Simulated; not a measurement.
# Si (ordered beta-tin type): the structure under pressure, part 2 of 4

Aim: for Si (ordered beta-tin type), follow the structure under pressure.

DFT PBEsol, scalar-relativistic, plane waves, PAW. Earlier steps stand in the parts before.

**3. Cell and atoms relaxed at 8 GPa**

It takes the final geometry of step 2.

input.yaml

```yaml
crystal:
  lattice:
    - [-2.3700776649, 2.3700776649, 1.2940473249]
    - [2.3700776649, -2.3700776649, 1.2940473249]
    - [2.3700776649, 2.3700776649, -1.2940473249]
  atoms:
    - { symbol: Si, position: [0.0, 0.0, 0.0] }
    - { symbol: Si, position: [0.75, 0.25, 0.5] }
scf:
  occupations: { method: gaussian, width: 0.1 }
output:
  forces: true
  stress: true
  eigenvalues: true
hamiltonian:
  xc: pbesol
basis:
  ecutwfc: 500
kpoints:
  mp_grid: { grid: [18, 18, 18] }
relax:
  f_tol: 0.003
  max_steps: 60
  cell: { stress_tol: 0.02, p_target: 8 }
```

Run with:

```console
$ dft run input.yaml --threads 1 --pin off --max-ram 2867MiB --backend cpu --events-out ev --progress --plain --runs-dir out
```

Log:

```text
Engine: dft, x86_64-unknown-linux-gnu
Pseudopotentials: kind: paw
Pseudopotential: Si, paw, valence charge 4, recommended cutoff 420 eV (normal), Si.paw
Functional definition: PBEsol
  exchange = pbesol_x
  correlation = pbesol_c
Crystal: 2 atoms, lattice volume = 29.076 Å³
Basis set: ecut = 500 eV, 749 PW (Γ), exchange–correlation on 54×54×54 points (8 copies of the dense FFT grid, shifted against one another)
Bands: 8, of which v1, the nominal top of the filled ones, is band 4 counted from 1 (3 counted from 0)
Symmetry: 16 space group operations
Space group: I41/amd (ITA 141), of the structure as read, at distance tolerance 3.1e-5 Å
k-points: 480 of 5832
Non-local potential: Si, projectors of the file, l = 0: 2, l = 1: 2, l = 2: 2
PAW form: soft (Blöchl's): semilocal exchange-correlation on the pseudo side does not see the compensation charge
PAW frozen core: Si, regenerated for the run's functional, and the local potential with it (the file was generated under x = pbe(κ = 0.804, μ = 0.2195149727645171), c = pbe(β = 0.06672455060314922))
PAW one-centre angular grid: Si, 110 points (default); XC on 64 Gauss nodes
Initial density: superposition of atomic densities (neutral atoms: chi_scale 0, normalization atom), corrected by the library's trained network
Initial wavefunctions: pseudopotential atomic-orbital guess
Functional: x = pbesol(κ = 0.804, μ = 0.12345679012345678), c = pbesol(β = 0.046)
SCF iter   1: F=—  HF=-1242.605358 eV  |F-HF|=—  |Δ(HF+E_count)|=         —  Δρ=1.98e-3  dr2=4.53e-4  ethr=1.77e-3  ⟨swp⟩=5.1  Hψ=31358  notcnv=0
preconditioner: auto → none  [metal: Δε(μ)=0.014 eV  Ē_g=10.406 eV  σ=0.100 eV  W_gap=0.08  n_scr=4 (ndim 8)  ℏωp=19.5 eV  f_vac=0.000  D(μ)=0.80/eV (n_scr^D=4)  sad-step TF]
SCF iter   2: F=—  HF=-1242.605423 eV  |F-HF|=—  |Δ(HF+E_count)|=   6.42e-5  Δρ=1.15e-3  dr2=1.62e-4  ethr=5.66e-6  ⟨swp⟩=1.8  Hψ=8201  notcnv=0
SCF iter   3: F=—  HF=-1242.605461 eV  |F-HF|=—  |Δ(HF+E_count)|=   3.84e-5  Δρ=6.52e-5  dr2=1.03e-6  ethr=2.03e-6  ⟨swp⟩=1.0  Hψ=3761  notcnv=0
SCF iter   4: F=—  HF=-1242.605461 eV  |F-HF|=—  |Δ(HF+E_count)|=   3.13e-7  Δρ=1.75e-5  dr2=5.23e-8  ethr=1.29e-8  ⟨swp⟩=2.2  Hψ=5675  notcnv=0
iter 5 did not close the SCF: its close was put off for the readings that it lacked (scf_convergence_deferred on its scf_iter line)
SCF iter   5: F=-1242.605461 eV  HF=-1242.605461 eV  |F-HF|=2.32e-10  |Δ(HF+E_count)|=   1.18e-8  Δρ=1.43e-6  dr2=4.87e-10  ethr=6.54e-10  ⟨swp⟩=2.0  Hψ=5684  notcnv=0
SCF iter   6: F=-1242.605461 eV  HF=-1242.605461 eV  |F-HF|=7.73e-12  |Δ(HF+E_count)|=  1.56e-10  Δρ=2.48e-7  dr2=1.55e-11  ethr=6.09e-12  ⟨swp⟩=1.3  Hψ=12507  notcnv=0
SCF 1 converged in 6 iterations: F = -1242.605461 eV  dr2 = 1.55e-11
relax step   1: F+E_penalty+E_count = -1242.60546138 eV  Δ(F+E_penalty+E_count) = +0.000e0 eV  max|allowed force component| = 6.939e-18 eV/Å  Δτ_max = 0.0000 Å  P = +3.999 GPa  Ω = 29.076 Å³  (6 SCF iters, dr2 threshold 1.00e-7 eV, accepted)
Crystal: 2 atoms, lattice volume = 28.352 Å³
Basis set: ecut = 500 eV, 725 PW (Γ), exchange–correlation on 54×54×54 points (8 copies of the dense FFT grid, shifted against one another)
Initial density: handed on by an earlier stage of this run
Initial wavefunctions: those handed on with the density
iter 1 solved again at ethr=1.80e-6 eV; its pass at ethr=3.10e-3 eV (dr2=1.44e-4 eV) is discarded
SCF iter   1: F=—  HF=-1242.579670 eV  |F-HF|=—  |Δ(HF+E_count)|=         —  Δρ=8.87e-4  dr2=1.47e-4  ethr=1.80e-6  ⟨swp⟩=2.3  Hψ=33785  notcnv=0
preconditioner: auto → none  [metal: Δε(μ)=0.016 eV  Ē_g=10.578 eV  σ=0.100 eV  W_gap=0.09  n_scr=4 (ndim 8)  ℏωp=19.7 eV  f_vac=0.000  D(μ)=0.80/eV (n_scr^D=4)]
SCF iter   2: F=—  HF=-1242.579600 eV  |F-HF|=—  |Δ(HF+E_count)|=   7.00e-5  Δρ=4.20e-4  dr2=3.21e-5  ethr=1.80e-6  ⟨swp⟩=1.0  Hψ=3840  notcnv=0
SCF iter   3: F=-1242.579580 eV  HF=-1242.579580 eV  |F-HF|=1.18e-8  |Δ(HF+E_count)|=   1.94e-5  Δρ=1.21e-5  dr2=1.52e-8  ethr=2.50e-9  ⟨swp⟩=4.8  Hψ=22176  notcnv=0
SCF 2 converged in 3 iterations: F = -1242.579580 eV  dr2 = 1.52e-8
relax step   2: F+E_penalty+E_count = -1242.57958026 eV  Δ(F+E_penalty+E_count) = +2.588e-2 eV  max|allowed force component| = 6.939e-18 eV/Å  Δτ_max = 0.0000 Å  P = +7.529 GPa  Ω = 28.352 Å³  energy of the carried Pulay correction = +7.857e-6 eV  (3 SCF iters, dr2 threshold 2.00e-7 eV, accepted)
Crystal: 2 atoms, lattice volume = 28.259 Å³
iter 1 solved again at ethr=3.87e-8 eV; its pass at ethr=3.10e-3 eV (dr2=3.09e-6 eV) is discarded
SCF iter   1: F=—  HF=-1242.575075 eV  |F-HF|=—  |Δ(HF+E_count)|=         —  Δρ=1.32e-4  dr2=3.19e-6  ethr=3.87e-8  ⟨swp⟩=2.4  Hψ=32369  notcnv=0
preconditioner: auto → none  [metal: Δε(μ)=0.012 eV  Ē_g=10.600 eV  σ=0.100 eV  W_gap=0.07  n_scr=4 (ndim 8)  ℏωp=19.8 eV  f_vac=0.000  D(μ)=0.80/eV (n_scr^D=4)]
SCF iter   2: F=—  HF=-1242.575074 eV  |F-HF|=—  |Δ(HF+E_count)|=   1.44e-6  Δρ=6.22e-5  dr2=6.84e-7  ethr=3.87e-8  ⟨swp⟩=1.0  Hψ=3840  notcnv=0
SCF iter   3: F=-1242.575073 eV  HF=-1242.575073 eV  |F-HF|=3.27e-10  |Δ(HF+E_count)|=   3.64e-7  Δρ=2.10e-6  dr2=4.71e-10  ethr=2.50e-9  ⟨swp⟩=5.0  Hψ=18693  notcnv=0
SCF 3 converged in 3 iterations: F = -1242.575073 eV  dr2 = 4.71e-10
relax step   3: F+E_penalty+E_count = -1242.57507325 eV  Δ(F+E_penalty+E_count) = +4.507e-3 eV  max|allowed force component| = 5.204e-18 eV/Å  Δτ_max = 0.0000 Å  P = +8.018 GPa  Ω = 28.259 Å³  energy of the carried Pulay correction = +8.889e-6 eV  (3 SCF iters, dr2 threshold 2.00e-7 eV, accepted)
Crystal: 2 atoms, lattice volume = 28.261 Å³
iter 1 solved again at ethr=2.46e-9 eV; its pass at ethr=3.10e-3 eV (dr2=1.97e-7 eV) is discarded
SCF iter   1: F=—  HF=-1242.575194 eV  |F-HF|=—  |Δ(HF+E_count)|=         —  Δρ=2.75e-5  dr2=2.22e-7  ethr=2.46e-9  ⟨swp⟩=2.4  Hψ=32122  notcnv=0
preconditioner: auto → none  [metal: Δε(μ)=0.012 eV  Ē_g=10.599 eV  σ=0.100 eV  W_gap=0.07  n_scr=4 (ndim 8)  ℏωp=19.8 eV  f_vac=0.000  D(μ)=0.80/eV (n_scr^D=4)]
SCF iter   2: F=—  HF=-1242.575194 eV  |F-HF|=—  |Δ(HF+E_count)|=   1.42e-7  Δρ=9.39e-6  dr2=2.44e-8  ethr=2.46e-9  ⟨swp⟩=1.0  Hψ=3890  notcnv=0
SCF iter   3: F=-1242.575194 eV  HF=-1242.575194 eV  |F-HF|=7.05e-12  |Δ(HF+E_count)|=   9.51e-9  Δρ=5.35e-7  dr2=2.77e-11  ethr=9.74e-11  ⟨swp⟩=4.0  Hψ=11570  notcnv=0
SCF 4 converged in 3 iterations: F = -1242.575194 eV  dr2 = 2.77e-11
relax step   4: F+E_penalty+E_count = -1242.57519354 eV  Δ(F+E_penalty+E_count) = -1.203e-4 eV  max|allowed force component| = 2.082e-17 eV/Å  Δτ_max = 0.0000 Å  P = +8.007 GPa  Ω = 28.261 Å³  energy of the carried Pulay correction = +8.870e-6 eV  (3 SCF iters, dr2 threshold 7.79e-9 eV, accepted)
Initial wavefunctions: pseudopotential atomic-orbital guess (no wavefunctions were taken with the density)
iter 1 solved again at ethr=5.90e-9 eV; its pass at ethr=3.10e-3 eV (dr2=4.72e-7 eV) is discarded
SCF iter   1: F=—  HF=-1242.575181 eV  |F-HF|=—  |Δ(HF+E_count)|=         —  Δρ=6.13e-6  dr2=8.09e-10  ethr=5.90e-9  ⟨swp⟩=3.1  Hψ=43480  notcnv=0
SCF iter   2: F=—  HF=-1242.575181 eV  |F-HF|=—  |Δ(HF+E_count)|=   6.13e-8  Δρ=3.09e-6  dr2=2.08e-10  ethr=1.01e-11  ⟨swp⟩=2.2  Hψ=5133  notcnv=0
SCF iter   3: F=-1242.575181 eV  HF=-1242.575181 eV  |F-HF|=6.82e-13  |Δ(HF+E_count)|=  9.99e-10  Δρ=2.94e-8  dr2=1.49e-13  ethr=1.00e-12  ⟨swp⟩=3.2  Hψ=15809  notcnv=0
SCF 5 converged in 3 iterations: F = -1242.575181 eV  dr2 = 1.49e-13
relax step   5: F+E_penalty+E_count = -1242.57518136 eV  Δ(F+E_penalty+E_count) = +1.218e-5 eV  max|allowed force component| = 6.939e-18 eV/Å  Δτ_max = 0.0000 Å  P = +8.008 GPa  Ω = 28.261 Å³  stress off target by 2.01e-2 GPa  SCF on the basis re-selected at this cell (its energy is not comparable with the rows above)  (3 SCF iters)
basis re-selected at this cell: Δ(F+E_penalty+E_count) = +1.218e-5 eV, ΔP = +0.001 GPa vs the last step (what re-selecting the basis moved, of the pressure what is left beyond the Pulay correction that the steps carried, after the strain that the cell walked since its last selection, with what the two solves' SCF thresholds leave and, on support functions, any second-order correction that the steps lacked; it is no measure of the basis error at this ecutwfc). This SCF's stress stands 2.01e-2 GPa from its target on what of the cell is left free (relax.cell.stress_tol is 2.00e-2 GPa) and its largest allowed force component is 6.94e-18 eV/Å (relax.f_tol is 3.00e-3 eV/Å): not within both, so this SCF does not close the relaxation
Crystal: 2 atoms, lattice volume = 28.263 Å³
iter 1 solved again at ethr=5.19e-10 eV; its pass at ethr=3.10e-3 eV (dr2=4.15e-8 eV) is discarded
SCF iter   1: F=—  HF=-1242.575264 eV  |F-HF|=—  |Δ(HF+E_count)|=         —  Δρ=1.25e-5  dr2=4.66e-8  ethr=5.19e-10  ⟨swp⟩=2.5  Hψ=32115  notcnv=0
preconditioner: auto → none  [metal: Δε(μ)=0.013 eV  Ē_g=10.599 eV  σ=0.100 eV  W_gap=0.07  n_scr=4 (ndim 8)  ℏωp=19.8 eV  f_vac=0.000  D(μ)=0.80/eV (n_scr^D=4)]
SCF iter   2: F=—  HF=-1242.575264 eV  |F-HF|=—  |Δ(HF+E_count)|=   8.11e-8  Δρ=4.24e-6  dr2=5.12e-9  ethr=5.19e-10  ⟨swp⟩=1.0  Hψ=3887  notcnv=0
SCF iter   3: F=-1242.575264 eV  HF=-1242.575264 eV  |F-HF|=4.55e-13  |Δ(HF+E_count)|=   2.05e-9  Δρ=2.45e-7  dr2=6.18e-12  ethr=1.26e-11  ⟨swp⟩=4.0  Hψ=11588  notcnv=0
SCF 6 converged in 3 iterations: F = -1242.575264 eV  dr2 = 6.18e-12
relax step   6: F+E_penalty+E_count = -1242.57526409 eV  Δ(F+E_penalty+E_count) = -8.273e-5 eV  max|allowed force component| = 1.388e-17 eV/Å  Δτ_max = 0.0000 Å  P = +8.000 GPa  Ω = 28.263 Å³  energy of the carried Pulay correction = -1.686e-8 eV  (3 SCF iters, dr2 threshold 1.01e-9 eV, accepted)
iter 1 solved again at ethr=5.89e-9 eV; its pass at ethr=3.10e-3 eV (dr2=4.71e-7 eV) is discarded
SCF iter   1: F=—  HF=-1242.575264 eV  |F-HF|=—  |Δ(HF+E_count)|=         —  Δρ=2.41e-7  dr2=5.84e-12  ethr=5.89e-9  ⟨swp⟩=3.1  Hψ=43479  notcnv=0
eigensolver tolerance schedule: the retry pair's looser diagonalisation over-reported the residual by 80663.55 of it (diagonalisation noise at 0.18 of the residual, at the tolerance the schedule requests for it); recorded, not acted on — ethr = c·dr2/N_el stays at c = 1.0e-1
SCF iter   2: F=-1242.575264 eV  HF=-1242.575264 eV  |F-HF|=4.55e-13  |Δ(HF+E_count)|=   6.48e-8  Δρ=1.31e-7  dr2=1.75e-12  ethr=1.00e-12  ⟨swp⟩=4.6  Hψ=20981  notcnv=0
SCF 7 converged in 2 iterations: F = -1242.575264 eV  dr2 = 1.75e-12
relax step   7: F+E_penalty+E_count = -1242.57526410 eV  Δ(F+E_penalty+E_count) = -1.142e-8 eV  max|allowed force component| = 2.082e-17 eV/Å  Δτ_max = 0.0000 Å  P = +8.000 GPa  Ω = 28.263 Å³  stress off target by 1.80e-4 GPa  SCF on the basis re-selected at this cell (its energy is not comparable with the rows above)  (2 SCF iters)
basis re-selected at this cell: Δ(F+E_penalty+E_count) = -1.142e-8 eV, ΔP = -0.000 GPa vs the last step (what re-selecting the basis moved, of the pressure what is left beyond the Pulay correction that the steps carried, after the strain that the cell walked since its last selection, with what the two solves' SCF thresholds leave and, on support functions, any second-order correction that the steps lacked; it is no measure of the basis error at this ecutwfc). This SCF's stress stands 1.80e-4 GPa from its target on what of the cell is left free (relax.cell.stress_tol is 2.00e-2 GPa) and its largest allowed force component is 2.08e-17 eV/Å (relax.f_tol is 3.00e-3 eV/Å): within both
SCF converged after 2 iterations
Free energy (F): -1242.575264 eV
Harris-Foulkes:  -1242.575264 eV  (|F-HF|=4.55e-13)
Internal energy: -1242.571264 eV  (E = F + TS)
E sigma→0 (E₀):  -1242.573264 eV
Entropy (-TS):   -0.004000 eV (-2.000 meV/atom)
Fermi energy:    10.633887 eV
--- Per-component energies (eV) ---
  E_band       = 39.571260
  E_kinetic    = 85.021783
  E_local      = 0.447741  (includes V_loc(G=0)·N_el)
  E_nonlocal   = 51.848589
  E_hartree    = 2.006442
  E_xc         = -112.153916
  E_vxc        = -97.261418  (∫ρ·V_xc dr)
  E_paw        = -997.423841  (= ΣΔE_a)
  E_vpaw       = -4.498329  (= ΣTr[D̂ρ^β])
  E_aug_tail   = 0.000009  (compensation charges beyond the density's cutoff)
  E_ewald      = -272.381192
  E_core_change = 0.063121  (= ΣΔE_core)
  E_smearing   = -0.004000  (= −TS)
  E_closure    = 0.000000  (closes the sum)
  Σ components = -1242.575264   (vs F -1242.575264, Δ=0.00e0)
--- Forces (eV/Å), atoms counted from 1 ---
  atom   1  Si    -0.00000000     0.00000000    -0.00000000
  atom   2  Si     0.00000000    -0.00000000     0.00000000
  max |Σ_I F_I| component: 1.39e-17 eV/Å
--- Stress (GPa, compression-positive) ---
        8.000180       0.000000       0.000000
        0.000000       8.000180       0.000000
        0.000000       0.000000       7.999982
  P = ⅓ Tr σ = 8.0001 GPa (80.001 kbar)
--- Band table (eV; the first three rows and the last of 480) ---
  k-point 0: bands = ["-3.7724", "7.9235", "7.9235", "8.6898", "11.8000", "18.5045", "20.0407", "20.0407"]
  k-point 1: bands = ["-3.7321", "7.1667", "7.9599", "9.2582", "12.0901", "17.9168", "19.6409", "20.5652"]
  k-point 2: bands = ["-3.6113", "6.0727", "8.0690", "9.8261", "12.9195", "16.9276", "18.8789", "20.7251"]
  k-point 479: bands = ["2.0333", "2.0333", "3.3417", "3.3417", "16.9861", "16.9861", "24.4263", "24.4263"]
--- Relaxed structure (5 steps of the walk, 5 accepted, 2 SCFs on fresh bases) ---
  F+E_penalty+E_count = -1242.57526410 eV   max|allowed force component| = 2.082e-17 eV/Å   (the final SCF, on the basis selected at the relaxed cell)
  cell:  # Å, volume = 28.2630 Å³
    - [-2.349053122265014, 2.349053122265014, 1.2804782710598852]
    - [2.349053122265014, -2.349053122265014, 1.2804782710598852]
    - [2.349053122265014, 2.349053122265014, -1.2804782710598852]
  atoms:
    - { symbol: Si, position: [2.5393813735905777e-36, 1.2696906867952888e-36, 3.8090720603858665e-36] }
    - { symbol: Si, position: [0.75, 0.25, 0.49999999999999994] }
```

Wall time 49 s (1 thread of Intel Xeon at 2.30GHz, shared host); peak memory 0.53 GiB.

Relaxation path:

```
step  E - E(step 1) (eV/cell)  largest force component (eV/Å)  pressure (GPa)  volume (Å³)
   1                   0.0000                          0.0000            4.00        29.08
   2                   0.0259                          0.0000            7.53        28.35
   3                   0.0304                          0.0000            8.02        28.26
   4                   0.0303                          0.0000            8.01        28.26
   5                   0.0303                          0.0000            8.01        28.26
   6                   0.0302                          0.0000            8.00        28.26
   7                   0.0302                          0.0000            8.00        28.26
```

Step 1 is the start. Steps 5, 7 each repeat the geometry before them on a plane-wave basis chosen anew, so the energy can jump there without any move.

Lengths and angles in the start's conventional setting:

«Before» is this run's own start.

|  | before | after | change |
| --- | --- | --- | --- |
| a (Å) | 4.740 | 4.698 | -0.9 % |
| b (Å) | 4.740 | 4.698 | -0.9 % |
| c (Å) | 2.588 | 2.561 | -1.0 % |
| volume (Å³/atom) | 14.54 | 14.13 | -2.8 % |
| shortest distance (Å) | 2.457 | 2.435 | -0.9 % |
| space group (0.01 Å) | I4_1/amd | I4_1/amd | same |

Forces and stress were held to the start's 16 operations: a distortion of lower symmetry was not tested.

(Part 2 of 4 ends here.)
